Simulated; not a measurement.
**C2HFSe: vertical spin-state energies in Python**

Which spin state of C2HFSe lies lowest at this geometry? The task is vertical spin-state energies, for C2HFSe.

Program: an electronic-structure code through its Python package. Level of theory: PBE/def2-TZVP. These are calculated values, not measurements.

**1. The system**

Bond lengths: F1–C2 1.390 Å, C2–C3 1.233 Å, C3–Se4 1.828 Å, Se4–H5 1.500 Å. Angles: F1–C2–C3 178.6°, C2–C3–Se4 176.6°, C3–Se4–H5 93.4°.

No structure file is read: the coordinates are typed or built in the script.

**2. The script**

spin.py

```python
"""Gap between spin states of C2HFSe at one geometry."""

from dataclasses import dataclass

import dft as az
from ase import Atoms


@dataclass(frozen=True)
class Settings:
    basis_set: str = "def2-TZVP"
    xc: str = "pbe"


settings = Settings()

atoms = Atoms(["F", "C", "C", "Se", "H"], positions=[
    (1.4747, -1.4048, 1.6522),
    (0.6356, -0.8006, 0.7231),
    (-0.1053, -0.2877, -0.1189),
    (-1.1159, 0.5202, -1.41),
    (-0.8392, 1.8992, -0.8879),
])
molecule = az.Crystal.molecule_from_ase(atoms)

calculation = molecule.calculation().basis(gaussian=settings.basis_set).functional(settings.xc)
found = {}
for unpaired in [0, 2]:
    rep = calculation.spin("collinear", total=unpaired).run(threads=1).report
    s = unpaired / 2
    found[unpaired] = rep["free_energy_ev"]
    print(f"2S+1 = {unpaired + 1}: E = {found[unpaired]:.5f} eV, <S^2> = {abs(rep['mean_field']['state']['spin_squared']):.3f} (pure state {s * (s + 1):.2f})")
lowest = min(found, key=found.get)
for unpaired, e in found.items():
    print(f"multiplicity {unpaired + 1}: {96.485332 * (e - found[lowest]):.1f} kJ/mol above the lowest")
```

**3. The calls as engine input**

The engine receives this input (first run):

```yaml
crystal:
  periodic: [false, false, false]
  atoms:
    - { symbol: F, position_ang: [1.4747, -1.4048, 1.6522] }
    - { symbol: C, position_ang: [0.6356, -0.8006, 0.7231] }
    - { symbol: C, position_ang: [-0.1053, -0.2877, -0.1189] }
    - { symbol: Se, position_ang: [-1.1159, 0.5202, -1.41] }
    - { symbol: H, position_ang: [-0.8392, 1.8992, -0.8879] }
basis:
  gaussian:
    orbitals: def2-TZVP
hamiltonian:
  xc: pbe
magnetization:
  spin_polarized: true
  initial_magnetization: 0.0
```

**4. The run**

The run is started by

```bash
$ python spin.py
```

What it wrote:

```text
2S+1 = 1: E = -70140.42509 eV, <S^2> = 0.000 (pure state 0.00)
2S+1 = 3: E = -70136.67153 eV, <S^2> = 2.006 (pure state 2.00)
multiplicity 1: 0.0 kJ/mol above the lowest
multiplicity 3: 362.2 kJ/mol above the lowest
```

It took 22 s on 1 thread of Arm Neoverse V1, shared host; peak memory 0.39 GiB.

**5. What changed from run to run**

The engine's inputs for the other runs:

Run 2, against run 1:

```diff
@@ -16 +16 @@
-  initial_magnetization: 0.0
+  initial_magnetization: 2.0
```

**6. The engine's runs**

From the records of these 2 runs:

```tsv
run	2S+1	energy from run 1 (eV)	<S²>	SCF cycles	CPU time (s)
1	1	0.0000	0.00	20	5.6
2	3	3.7536	2.01	63	16
```

**7. Summary of results**

```
        quantity             value
   runs compared                 2
          lowest  run 1 (2S+1 = 1)
next above it by          3.754 eV
```

What this shows: In order: multiplicity 1 (+0.00 eV) and multiplicity 3 (+3.75 eV), all at the one geometry. The geometry is a force-field or estimated start, not a minimum of this method, and the basis set is short of its limit. All parts are taken at fixed geometry, without zero-point energy.
